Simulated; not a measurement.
# Te3Pd: from a guess to a relaxed structure

Aim: relax a trial structure of Te3Pd and see where it ends.

Program: an electronic-structure code. Level of theory: DFT PBE, scalar-relativistic, plane waves, PAW. These are calculated values, not measurements.

1 further run of the same task is left out (it didn't finish).

### 1 Starting point

Symmetry: Fm-3m, No. 225, cubic system. Conventional cell: a = 8.316 Å, b = 8.316 Å, c = 8.316 Å, α = 90.00°, β = 90.00°, γ = 90.00°. Te (site symmetry -43m) has 4 Te at 3.60 Å and 4 Pd at 3.60 Å as nearest neighbours. Around Te (site symmetry m-3m) lie 8 Te at 3.60 Å. Pd (site symmetry m-3m) has 8 Te at 3.60 Å as nearest neighbours.

Coordinates:

```cif
data_structure
_symmetry_space_group_name_H-M 'Fm-3m'
_symmetry_Int_Tables_number 225
_cell_length_a 8.3155
_cell_length_b 8.3155
_cell_length_c 8.3155
_cell_angle_alpha 90.000
_cell_angle_beta 90.000
_cell_angle_gamma 90.000
_cell_volume 575.00
loop_
_atom_site_label
_atom_site_type_symbol
_atom_site_symmetry_multiplicity
_atom_site_Wyckoff_symbol
_atom_site_fract_x
_atom_site_fract_y
_atom_site_fract_z
_atom_site_occupancy
Te1 Te 8 c 0.25000 0.75000 0.75000 1
Te2 Te 4 b 0.50000 0.00000 0.00000 1
Pd1 Pd 4 a 0.00000 0.00000 0.00000 1
```

The cell is invented: species swapped into a database cell of Li3Ag (Fm-3m, No. 225), with Te on the Li sites and Pd on the Ag sites. The dimensions are guesses.

### 2 Probe: one point on a coarse mesh

input.yaml reads:

```yaml
crystal:
  lattice:
    - [0.0, 4.15775951, 4.15775951]
    - [4.15775951, 0.0, 4.15775951]
    - [4.15775951, 4.15775951, 0.0]
  atoms:
    - { symbol: Te, position: [0.25, 0.25, 0.25] }
    - { symbol: Te, position: [0.75, 0.75, 0.75] }
    - { symbol: Te, position: [0.5, 0.5, 0.5] }
    - { symbol: Pd, position: [0.0, 0.0, 0.0] }
basis:
  ecutwfc: 420
kpoints:
  mp_grid: { grid: [4, 4, 4] }
hamiltonian:
  xc: pbe
scf:
  occupations: { method: gaussian, width: 0.1 }
  lower_state_search: "off"
output:
  forces: true
  stress: true
  eigenvalues: true
```

Started as:

```sh
$ dft run input.yaml --threads 1 --pin off --max-ram 2048MiB --backend cpu --events-out ev --progress --plain --runs-dir out
```

Standard output, cut to the lines that bear on the results:

```text
Warning: RAYON_NUM_THREADS=1 ignored (pool sized by the plan → 1); use --threads N
[...]
Pseudopotentials: kind: paw
Pseudopotential: Te, paw, valence charge 16, recommended cutoff 420 eV (normal), Te.paw
Pseudopotential: Pd, paw, valence charge 18, recommended cutoff 420 eV (normal), Pd.paw
Functional definition: PBE
[...]
Crystal: 4 atoms, lattice volume = 143.750 Å³
Basis set: ecut = 420 eV, 2741 PW (Γ), exchange–correlation on 80×80×80 points (8 copies of the dense FFT grid, shifted against one another)
Bands: 40, of which v1, the nominal top of the filled ones, is band 33 counted from 1 (32 counted from 0)
Symmetry: 48 space group operations
Space group: Fm-3m (ITA 225), of the structure as read, at distance tolerance 5.2e-5 Å
[...]
SCF converged after 7 iterations
Free energy (F): -27909.431713 eV
[...]
E sigma→0 (E₀):  -27909.415481 eV
Entropy (-TS):   -0.032464 eV (-8.116 meV/atom)
Fermi energy:    6.980115 eV
[...]
--- Forces (eV/Å), atoms counted from 1 ---
  atom   1  Te    -0.00000000    -0.00000000     0.00000000
  atom   2  Te     0.00000000     0.00000000     0.00000000
  atom   3  Te     0.00000000    -0.00000000     0.00000000
  atom   4  Pd    -0.00000000     0.00000000     0.00000000
[...]
--- Stress (GPa, compression-positive) ---
       -9.394061       0.000000       0.000000
        0.000000      -9.394061      -0.000000
        0.000000      -0.000000      -9.394061
  P = ⅓ Tr σ = -9.3941 GPa (-93.941 kbar)
--- Band table (eV; the first three rows and the last of 8) ---
[...]
```

Run time: 3 s. Hardware: 1 thread of Arm Neoverse V1, shared host; peak memory 0.38 GiB.

The probe gives pressure -9.4 GPa, largest force 0.00 eV/Å, gap on this mesh none (metal). A guess like this is first relaxed loosely on the coarse mesh.

(Part 1 of 3 ends here.)
